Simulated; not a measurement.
**BH4O2P: atomisation energy, by script**

How much energy holds BH4O2P together? The task is an atomisation energy, for BH4O2P. SMILES: OB(O)P.

Computed with the Python package of the program. Level of theory: CAM-B3LYP/aug-cc-pVDZ.

### 1 The structure

Bond lengths: O1–B2 1.460 Å, B2–O3 1.460 Å, B2–P4 1.930 Å, O1–H5 0.990 Å, O3–H6 0.990 Å, P4–H7 1.453 Å, P4–H8 1.453 Å. Angles: O1–B2–O3 120.0°, O1–B2–P4 119.9°, O3–B2–P4 120.1°, B2–O1–H5 104.6°, B2–O3–H6 104.6°, B2–P4–H7 93.6°, B2–P4–H8 94.2°, H7–P4–H8 94.8°.

The script holds or builds the structure itself.

### 2 Script

File tae.py:

```python
from collections import Counter

import dft as az


def single_point(molecule, charge=0, unpaired=0):
    calc = molecule.calculation().basis(gaussian="aug-cc-pVDZ").functional("cam_b3lyp")
    if charge:
        calc = calc.charge(charge)
    if unpaired:
        calc = calc.spin("collinear", total=unpaired)
    return calc.run(threads=1).report["free_energy_ev"]

mol = (
    az.Crystal.molecule()
    .atom("O", (-1.4302, -0.9629, -0.3972))
    .atom("B", (-0.4262, 0.0, 0.0465))
    .atom("O", (-0.691, 1.4322, -0.0605))
    .atom("P", (1.2494, -0.6228, 0.7745))
    .atom("H", (-1.985, -1.1332, 0.4053))
    .atom("H", (-0.3516, 1.6828, -0.9565))
    .atom("H", (1.7464, -1.0761, -0.5131))
    .atom("H", (1.8882, 0.68, 0.7009))
)

unpaired = {"O": 2, "B": 1, "P": 3, "H": 1}
counts = Counter(site.symbol for site in mol.cartesian_sites)
atom_energy = {s: single_point(az.Crystal.molecule().atom(s, (0, 0, 0)), 0, unpaired[s]) for s in counts}
whole = single_point(mol, 0, 0)
for s, e in atom_energy.items():
    print(f"{s:2s} x{counts[s]}  {e:14.5f} eV")
print(f"BH4O2P: {whole:.5f} eV")
split = sum(counts[s] * e for s, e in atom_energy.items()) - whole
print(f"atomisation energy (no zero-point term): {23.060548 * split:.1f} kcal/mol, {split / sum(counts.values()):.3f} eV an atom")
```

### 3 The run

Command:

```
> python tae.py
```

The program printed:

```text
O  x2     -2042.32378 eV
B  x1      -670.44106 eV
P  x1     -9286.37745 eV
H  x4       -13.55985 eV
BH4O2P: -14125.01150 eV
atomisation energy (no zero-point term): 675.8 kcal/mol, 3.663 eV an atom
```

It took 7 s on 1 thread of Arm Neoverse V1, shared host; peak memory 0.33 GiB.

### 4 Run by run

The 5 runs, in the order started:

| run | system | unpaired or total moment | energy (eV) | <S²> | SCF cycles | CPU time (s) |
| --- | --- | --- | --- | --- | --- | --- |
| 1 | O | 2 | -2042.3238 | 2.00 | 12 | 0.2 |
| 2 | B | 1 | -670.4411 | 0.75 | 13 | 0.24 |
| 3 | P | 3 | -9286.3774 | 3.75 | 10 | 0.33 |
| 4 | H | 1 | -13.5598 | 0.75 | 10 | 0.11 |
| 5 | BH4O2P | not set | -14125.0115 | 0.00 | 16 | 5.6 |

Totals carry meaning only in balanced differences at one level of theory.

### 5 Summary of results

| quantity | value |
| --- | --- |
| atomisation energy, no zero point | 675.8 kcal/mol |
| runs compared | 5 |

What this shows: Zero-point motion and spin-orbit terms of the atoms are left out, and both would lower it. 675.8 kcal/mol from the electronic energies, without the zero-point term. The geometry is a force-field or estimated start, not a minimum of this method, and the basis set is short of its limit. All parts are taken at fixed geometry, without zero-point energy. For Al to Cl the sets with a tight d function, cc-pV(X+d)Z, are usual.
